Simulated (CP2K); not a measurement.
# C2H5AlN2 (SMILES C#[C][Al]([NH2])[NH2]) at GFN2-xTB

Aim: the energy change on altering one bond length of C2H5AlN2 at GFN2-xTB, from 2 runs. 

The results are computed with CP2K 2026.2.

6 further runs of the same task are left out: 5 that didn't finish, 1 set aside as unsound or not needed. Runs told in other sessions of the task aren't counted.

### Step 1. The molecule

C2H5AlN2: 10 atoms, total charge 0, spin state singlet. As SMILES, `C#[C][Al]([NH2])[NH2]`. Geometry: relaxed at PBE0-D4/def2-TZVP.

Bond lengths: C1–C2 1.210 Å, C2–Al3 1.908 Å, Al3–N4 1.763 Å, Al3–N5 1.763 Å, C1–H6 1.067 Å, N4–H7 1.006 Å, N4–H8 1.006 Å, N5–H9 1.006 Å, N5–H10 1.006 Å. Some angles: C1–C2–Al3 180.0°, C2–Al3–N4 118.9°, C2–Al3–N5 118.9°, N4–Al3–N5 122.2°, C2–C1–H6 180.0°, Al3–N4–H7 126.4°, Al3–N4–H8 123.3°, Al3–N5–H9 123.3°, Al3–N5–H10 126.4°, H7–N4–H8 110.4°.

### Step 2. A single-point energy at GFN2-xTB

molecule.xyz

```xyz
10

C     -2.368100     1.221100     0.873300
C     -1.345900     0.693600     0.497800
Al     0.265700    -0.138000    -0.094200
N      0.247600    -1.861100    -0.467000
N      1.722400     0.842900    -0.249900
H     -3.269100     1.686000     1.204200
H      1.027400    -2.410800    -0.785900
H     -0.574800    -2.435200    -0.383700
H      1.750000     1.827100    -0.041300
H      2.627700     0.523400    -0.550300
```

run.inp

```
&GLOBAL
  PROJECT_NAME run
  RUN_TYPE ENERGY
  PRINT_LEVEL MEDIUM
&END

&FORCE_EVAL
  METHOD QS
  &DFT
    CHARGE 0
    MULTIPLICITY 1
    &QS
      METHOD XTB
      EPS_DEFAULT 1.0E-10
      &XTB
        GFN_TYPE TBLITE
        &TBLITE
          METHOD GFN2
        &END
        CHECK_ATOMIC_CHARGES F
      &END
    &END
    # cluster boundary conditions
    &POISSON
      PERIODIC NONE
      POISSON_SOLVER ANALYTIC
    &END
    &SCF
      SCF_GUESS ATOMIC
      EPS_SCF 1.0E-07
      MAX_SCF 150
      ADDED_MOS 8
      &DIAGONALIZATION
        ALGORITHM STANDARD
      &END
      &MIXING
        METHOD DIRECT_P_MIXING
        ALPHA 0.4
      &END
      &SMEAR ON
        METHOD FERMI_DIRAC
        ELECTRONIC_TEMPERATURE [K] 300
      &END
    &END
    # extra output
    &PRINT
      &MOMENTS
        PERIODIC F
        REFERENCE COM
        MAX_MOMENT 1
      &END
      &MO ON
        ENERGIES T
        OCCUPATION_NUMBERS T
        NDIGITS 6
        &EACH
          QS_SCF 0
        &END
        ADD_LAST NUMERIC
      &END
      &HIRSHFELD OFF
      &END
    &END
  &END
  &SUBSYS
    # vacuum box
    &CELL
      ABC [angstrom] 15.9 14.3 12
      PERIODIC NONE
    &END
    &TOPOLOGY
      COORD_FILE_NAME molecule.xyz
      COORD_FILE_FORMAT XYZ
      &CENTER_COORDINATES
      &END
    &END
  &END
&END
```

Launch:

```sh
$ OMP_NUM_THREADS=1 cp2k.psmp -i run.inp -o run.out
```

The program printed:

```text
CP2K| version string:                                       CP2K version 2026.2
[...]
 GLOBAL| Method name                                                        CP2K
[...]
 GLOBAL| Run type                                                         ENERGY
[...]
                             - Atoms:                                         10
[...]
                             - Spherical basis functions:                     30
[...]
 Number of electrons:                                                         26
[...]
  *** SCF run converged in    18 steps ***
[...]
  Fermi energy:                                                -0.23002616800427
[...]
 TB_DIPOLE| Moment [Debye]          1.04536250      -0.53955080      -0.38435861
 TB_DIPOLE| Derivative [a.u.]       0.00000000       0.00000000       0.00000000
[...]
 ENERGY| Total FORCE_EVAL ( QS ) energy [hartree]            -13.693128505378651
[...]
```

Run time: 0.24 s. Hardware: 1 thread of Arm Neoverse V2, shared host.

### Step 3. The distorted shape

molecule.xyz

```xyz
10

C     -3.303851     1.880734     1.255976
C     -2.281651     1.353234     0.880476
Al    -0.670051     0.521634     0.288476
N     -0.688151    -1.201466    -0.084324
N      0.786649     1.502534     0.132776
H     -4.204851     2.345634     1.586876
H      1.027400    -2.410800    -0.785900
H     -1.510551    -1.775566    -0.001024
H      0.814249     2.486734     0.341376
H      1.691949     1.183034    -0.167624
```

molecule.inp

```
&GLOBAL
  PROJECT_NAME molecule
  RUN_TYPE ENERGY
  PRINT_LEVEL MEDIUM
&END

&FORCE_EVAL
  METHOD QS
  &DFT
    &QS
      METHOD XTB
      EPS_DEFAULT 1.0E-10
      &XTB
        GFN_TYPE TBLITE
        &TBLITE
          METHOD GFN2
        &END
        CHECK_ATOMIC_CHARGES F
      &END
    &END
    # no periodic images
    &POISSON
      PERIODIC NONE
      POISSON_SOLVER ANALYTIC
    &END
    &SCF
      SCF_GUESS ATOMIC
      EPS_SCF 1.0E-07
      MAX_SCF 150
      ADDED_MOS 8
      &DIAGONALIZATION
        ALGORITHM STANDARD
      &END
      &MIXING
        METHOD DIRECT_P_MIXING
        ALPHA 0.4
      &END
      &SMEAR ON
        METHOD FERMI_DIRAC
        ELECTRONIC_TEMPERATURE [K] 300
      &END
    &END
    &PRINT
      &MOMENTS
        PERIODIC F
        REFERENCE COM
        MAX_MOMENT 1
      &END
      &MO ON
        ENERGIES T
        OCCUPATION_NUMBERS T
        NDIGITS 6
        &EACH
          QS_SCF 0
        &END
        ADD_LAST NUMERIC
      &END
      &HIRSHFELD OFF
      &END
    &END
  &END
  &SUBSYS
    # box in angstrom
    &CELL
      ABC 15.9 14.9 12.4
      PERIODIC NONE
    &END
    &TOPOLOGY
      COORD_FILE_NAME molecule.xyz
      COORD_FILE_FORMAT XYZ
      &CENTER_COORDINATES
      &END
    &END
  &END
&END
```

Launch:

```sh
$ OMP_NUM_THREADS=1 cp2k.psmp -i molecule.inp -o molecule.out
```

The program printed:

```text
CP2K| version string:                                       CP2K version 2026.2
[...]
 GLOBAL| Method name                                                        CP2K
[...]
 GLOBAL| Run type                                                         ENERGY
[...]
                             - Atoms:                                         10
[...]
                             - Spherical basis functions:                     30
[...]
 Number of electrons:                                                         26
[...]
  *** SCF run converged in    28 steps ***
[...]
  Fermi energy:                                                -0.35322129125666
[...]
 TB_DIPOLE| Moment [Debye]          0.44461142      -0.00237777      -0.11390294
 TB_DIPOLE| Derivative [a.u.]       0.00000000       0.00000000       0.00000000
[...]
 ENERGY| Total FORCE_EVAL ( QS ) energy [hartree]            -13.533886220349340
[...]
```

Wall time 0.26 s (1 thread of Arm Neoverse V2, shared host).

### Step 4. What came out

Level: GFN2-xTB.

| quantity | value |
| --- | --- |
| first shape: total energy | -13.69313 Eh |
| first shape: dipole moment (from atomic charges alone) | 1.24 D |
| first shape: HOMO energy | -10.02 eV |
| first shape: LUMO energy | -5.36 eV |
| first shape: HOMO–LUMO gap | 4.65 eV |
| first shape: dispersion energy | -11.99 kJ/mol |
| distorted shape: total energy | -13.53389 Eh |
| distorted shape: dipole moment (from atomic charges alone) | 0.46 D |
| distorted shape: HOMO energy | -9.77 eV |
| distorted shape: LUMO energy | -9.45 eV |
| distorted shape: HOMO–LUMO gap | 0.31 eV |
| distorted shape: dispersion energy | -12.26 kJ/mol |
| energy change with the N4–H7 bond stretched from 1.006 to 2.213 Å | 4.333 eV |

With the N4–H7 bond stretched from 1.006 to 2.213 Å the energy rises by 4.33 eV (418 kJ/mol). The first shape isn't relaxed at this level, so the change isn't measured from a minimum. A restricted reference can't describe the breaking bond well at this length. The dipole (first shape) comes from point charges on the atoms alone, without atomic dipoles, so it is partial. The dipole (distorted shape) comes from point charges on the atoms alone, without atomic dipoles, so it is partial.
